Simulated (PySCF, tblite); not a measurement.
# C₇H₁₁N₂+, a complex of two parts: infrared bands, interaction energy and NMR shifts, part 4 of 4

tblite 0.8.0 and PySCF 2.14.0. Atoms count from 0, parts from 1. Earlier steps stand in the parts before.

## (9) Shielding tensors: minimum 2 of the search, PBE0/pcSseg-1

Job settings and geometry (Å):

```
{"job": {"kind": "nmr", "xc": "PBE0", "basis": "pcSseg-1", "pop": false}, "charge": 1, "multiplicity": 1, "parts": [{"atoms": "0-11", "charge": 0, "multiplicity": 1}, {"atoms": "12-19", "charge": 1, "multiplicity": 1}]}
C      1.282887     0.403031    -0.102475
C      0.363887     1.434852    -0.000655
C     -0.998822     1.151074     0.029954
C     -1.433042    -0.171434    -0.021843
C     -0.509209    -1.198608    -0.124320
C      0.846892    -0.911082    -0.165262
H      2.339224     0.621838    -0.109471
H      0.703347     2.456578     0.077693
H     -1.714719     1.947268     0.184839
H     -2.487739    -0.393947     0.042950
H     -0.844344    -2.224676    -0.144689
H      1.565442    -1.714422    -0.220673
N     -1.718801     0.189630    -4.792950
C     -1.429601     0.281256    -3.522074
N     -1.314998     1.390268    -2.858980
H     -1.880904     1.011595    -5.362010
H     -1.793856    -0.706883    -5.251006
H     -1.271579    -0.640969    -2.968603
H     -1.113693     1.371901    -1.836028
H     -1.444257     2.289410    -3.307677
```

With the program's defaults for keys left out, this is: GIAO PBE0/pcSseg-1 NMR shielding, non-relativistic, gas phase.

The log of the run:

```text
coarse grid: 16552 points
cycle   1  E = -382.0553874239  dE =  1.701e+00  |g| = 3.882e-01  |ddm| = 4.072e+00
cycle   2  E = -382.0572257238  dE = -1.838e-03  |g| = 4.103e-01  |ddm| = 8.639e-01
cycle   3  E = -382.0967100456  dE = -3.948e-02  |g| = 5.478e-02  |ddm| = 3.698e-01
cycle   4  E = -382.0971209056  dE = -4.109e-04  |g| = 3.431e-02  |ddm| = 6.556e-02
cycle   5  E = -382.0974144967  dE = -2.936e-04  |g| = 8.173e-03  |ddm| = 3.826e-02
cycle   6  E = -382.0974310151  dE = -1.652e-05  |g| = 2.875e-03  |ddm| = 1.014e-02
cycle   7  E = -382.0974329562  dE = -1.941e-06  |g| = 5.289e-04  |ddm| = 2.536e-03
final grid: 159536 points
cycle   8  E = -382.1430392307  dE = -4.786e-05  |g| = 9.336e-03  |ddm| = 4.819e-02
cycle   9  E = -382.1430375669  dE =  1.664e-06  |g| = 1.000e-02  |ddm| = 1.638e-02
cycle  10  E = -382.1430602492  dE = -2.268e-05  |g| = 7.198e-04  |ddm| = 8.029e-03
cycle  11  E = -382.1430603452  dE = -9.599e-08  |g| = 3.191e-04  |ddm| = 6.342e-04
cycle  12  E = -382.1430603663  dE = -2.107e-08  |g| = 7.368e-05  |ddm| = 2.487e-04
cycle  13  E = -382.1430603671  dE = -8.658e-10  |g| = 4.086e-05  |ddm| = 8.264e-05
cycle  14  E = -382.1430603675  dE = -3.935e-10  |g| = 4.479e-06  |ddm| = 3.206e-05
converged SCF energy = -382.1430603675

GIAO shielding tensors (ppm)
atom      isotropic    diamagn.    paramagn.     s11        s22        s33       span
  0 C       47.328     254.360    -207.032    -65.181     25.138    182.026    247.207
  1 C       46.755     254.967    -208.212    -67.668     26.376    181.557    249.224
  2 C       57.008     257.285    -200.277    -52.498     40.938    182.585    235.083
  3 C       48.685     255.558    -206.873    -63.808     28.253    181.611    245.419
  4 C       49.856     255.288    -205.432    -62.603     30.418    181.752    244.355
  5 C       45.381     254.751    -209.371    -68.071     22.114    182.099    250.171
  6 H       23.423      31.396      -7.972     20.170     23.713     26.388      6.218
  7 H       23.438      31.996      -8.558     20.556     23.302     26.457      5.901
  8 H       23.777      32.875      -9.098     21.471     23.913     25.947      4.476
  9 H       23.609      32.640      -9.031     21.106     23.298     26.422      5.316
 10 H       23.580      32.019      -8.439     20.642     23.614     26.483      5.840
 11 H       23.434      31.546      -8.112     20.355     23.497     26.449      6.094
 12 N      147.775     311.919    -164.144     55.664    191.559    196.103    140.440
 13 C       26.273     253.628    -227.355    -58.272     -2.087    139.178    197.450
 14 N      121.552     323.126    -201.574     32.887    139.133    192.637    159.751
 15 H       26.265      22.775       3.490     20.892     24.238     33.665     12.773
 16 H       25.799      24.402       1.398     20.616     23.407     33.376     12.760
 17 H       25.080      33.008      -7.929     19.841     23.533     31.865     12.024
 18 H       22.357      31.149      -8.791      9.777     14.864     42.431     32.654
 19 H       26.231      27.912      -1.681     21.260     26.045     31.389     10.129

== part 1 alone, relaxed ==
coarse grid: 10240 points
cycle   1  E = -231.8685610695  dE =  1.010e+00  |g| = 3.279e-01  |ddm| = 3.328e+00
cycle   2  E = -231.8694534649  dE = -8.924e-04  |g| = 3.417e-01  |ddm| = 8.347e-01
cycle   3  E = -231.9001567289  dE = -3.070e-02  |g| = 1.654e-02  |ddm| = 3.402e-01
cycle   4  E = -231.9002085060  dE = -5.178e-05  |g| = 4.425e-03  |ddm| = 2.247e-02
cycle   5  E = -231.9002128501  dE = -4.344e-06  |g| = 1.900e-04  |ddm| = 4.709e-03
final grid: 99480 points
cycle   6  E = -231.9354460646  dE = -2.379e-05  |g| = 6.596e-03  |ddm| = 4.058e-02
cycle   7  E = -231.9354452204  dE =  8.441e-07  |g| = 6.994e-03  |ddm| = 1.412e-02
cycle   8  E = -231.9354579622  dE = -1.274e-05  |g| = 2.856e-04  |ddm| = 6.816e-03
cycle   9  E = -231.9354579733  dE = -1.111e-08  |g| = 1.663e-04  |ddm| = 3.609e-04
cycle  10  E = -231.9354579807  dE = -7.390e-09  |g| = 4.186e-05  |ddm| = 1.916e-04
cycle  11  E = -231.9354579812  dE = -4.580e-10  |g| = 1.105e-05  |ddm| = 4.481e-05
converged SCF energy = -231.9354579812

GIAO shielding tensors (ppm)
atom      isotropic    diamagn.    paramagn.     s11        s22        s33       span
  0 C       52.999     253.027    -200.028    -59.262     39.244    179.015    238.278
  1 C       52.992     253.032    -200.040    -59.288     39.264    179.001    238.290
  2 C       52.990     253.036    -200.046    -59.303     39.268    179.005    238.308
  3 C       52.990     253.035    -200.045    -59.311     39.278    179.003    238.314
  4 C       52.999     253.033    -200.034    -59.280     39.263    179.013    238.293
  5 C       53.007     253.028    -200.021    -59.255     39.261    179.015    238.270
  6 H       24.058      30.597      -6.539     20.832     24.293     27.048      6.216
  7 H       24.057      30.598      -6.541     20.832     24.292     27.048      6.216
  8 H       24.058      30.601      -6.543     20.834     24.292     27.050      6.216
  9 H       24.058      30.602      -6.543     20.833     24.291     27.050      6.217
 10 H       24.059      30.600      -6.542     20.833     24.293     27.050      6.217
 11 H       24.058      30.598      -6.540     20.833     24.293     27.047      6.215

== part 2 alone, relaxed ==
coarse grid: 6312 points
cycle   1  E = -150.1682618081  dE =  6.822e-01  |g| = 2.408e-01  |ddm| = 2.297e+00
cycle   2  E = -150.1670912410  dE =  1.171e-03  |g| = 2.740e-01  |ddm| = 2.910e-01
cycle   3  E = -150.1817808140  dE = -1.469e-02  |g| = 3.128e-02  |ddm| = 1.467e-01
cycle   4  E = -150.1819877414  dE = -2.069e-04  |g| = 3.533e-03  |ddm| = 2.103e-02
cycle   5  E = -150.1819905893  dE = -2.848e-06  |g| = 6.686e-04  |ddm| = 3.257e-03
final grid: 60056 points
cycle   6  E = -150.1925734043  dE = -1.679e-05  |g| = 7.244e-03  |ddm| = 1.314e-02
cycle   7  E = -150.1925714268  dE =  1.978e-06  |g| = 8.113e-03  |ddm| = 8.212e-03
cycle   8  E = -150.1925843120  dE = -1.289e-05  |g| = 6.568e-04  |ddm| = 4.188e-03
cycle   9  E = -150.1925844086  dE = -9.663e-08  |g| = 1.488e-04  |ddm| = 4.478e-04
cycle  10  E = -150.1925844131  dE = -4.456e-09  |g| = 1.607e-05  |ddm| = 8.168e-05
cycle  11  E = -150.1925844131  dE = -3.126e-11  |g| = 9.912e-06  |ddm| = 1.357e-05
converged SCF energy = -150.1925844131

GIAO shielding tensors (ppm)
atom      isotropic    diamagn.    paramagn.     s11        s22        s33       span
  0 N      139.895     320.975    -181.080     41.312    180.533    197.841    156.529
  1 C       25.158     247.965    -222.807    -58.376     -6.816    140.665    199.040
  2 N      139.915     320.973    -181.058     41.353    180.538    197.855    156.502
  3 H       25.424      30.068      -4.643     20.670     23.699     31.904     11.234
  4 H       24.930      27.919      -2.989     20.455     22.463     31.873     11.418
  5 H       23.951      27.018      -3.067     21.318     25.174     25.362      4.044
  6 H       24.930      27.920      -2.989     20.456     22.461     31.874     11.418
  7 H       25.424      30.066      -4.642     20.669     23.700     31.903     11.235
```

Wall time 34 s (1 thread of Intel Xeon 6975P-C, shared host); peak memory 0.9 GiB.

In short: δ C13 160.7, C5 141.5, C1 140.2, C0 139.6, H18 9.36, H6 8.29 ppm.

## (10) Side by side

Energies in kcal/mol, with wall time:

| run | counterpoise | BSSE | electrostatic | Pauli | orbital | dispersion | time |
| --- | --- | --- | --- | --- | --- | --- | --- |
| PBE0-D3(BJ)/def2-SVP | -15.11 | 1.54 | -14.63 | 18.95 | -17.34 | -3.63 | 41 s |
| r2SCAN-D4/6-31+G* | -14.66 | 1.17 | -15.55 | 19.22 | -18.22 | -1.28 | 80 s |
| minimum 2 of the search, PBE0-D3(BJ)/def2-SVP | -11.73 | 1.17 | -10.81 | 14.90 | -14.27 | -2.72 | 31 s |

## (11) Results

What follows sums up all 4 parts.

| quantity | value |
| --- | --- |
| binding energy (GFN2-xTB) | -10.69 kcal/mol (rough: tight binding is poor for bare ions) |
| strongest single infrared mode (GFN2-xTB) | 3089 cm⁻¹ |
| interaction energy, counterpoise (PBE0-D3(BJ)/def2-SVP) | -15.11 kcal/mol |
| superposition error | 1.54 kcal/mol |
| binding energy (with deformation) | -14.80 kcal/mol |
| ΔG of binding, 298 K, 1 atm (xTB thermal terms) | -5.9 kcal/mol |
| $^{13}$C shifts against TMS (PBE0/pcSseg-1) | 158.7, 142.1, 141.6, 141.5, 140.8, 133.9, 132.8 ppm |
| $^{1}$H shifts against TMS (PBE0/pcSseg-1) | 8.42, 8.42, 8.33, 8.26, 8.22, 8.19, 7.03, 6.57, 5.96, 5.84, 5.69 ppm |
| $^{15}$N shifts against NH3 (PBE0/pcSseg-1) | 141.6, 139.6 ppm |
| largest proton shift on binding | H16, -0.95 ppm |
| range of the interaction energy over the runs of this table | -15.11 to -11.73 kcal/mol |
| runs | 8, of which 0 failed and 1 ended on unsound input |

In words: In the structure that the search hands on, at its xTB geometry, the leading contact, judged by the atoms' radii, is C2···H19 (inside the van der Waals sum, 2.01 Å). No mode is imaginary at GFN2-xTB; the softest lies at 17 cm⁻¹. Of the attraction, orbital 49 %, electrostatic 41 %, dispersion 10 %; Pauli repulsion takes back 18.95 kcal/mol. With harmonic xTB thermal terms the free energy of binding in the gas phase is about -5.9 kcal/mol; soft modes make that rough. The geometry is that of tight binding, not a minimum at this level, so the binding values are rough. NICS(1)zz of -31 ppm above the planar ring from C0 marks a diatropic (aromatic) ring current. On binding (GIAO PBE0/pcSseg-1 NMR shielding, non-relativistic, gas phase), H16 moves most among the protons, 0.95 ppm upfield. The interaction energy runs from -15.11 (PBE0-D3(BJ)/def2-SVP) to -11.73 kcal/mol (minimum 2 of the search, PBE0-D3(BJ)/def2-SVP).
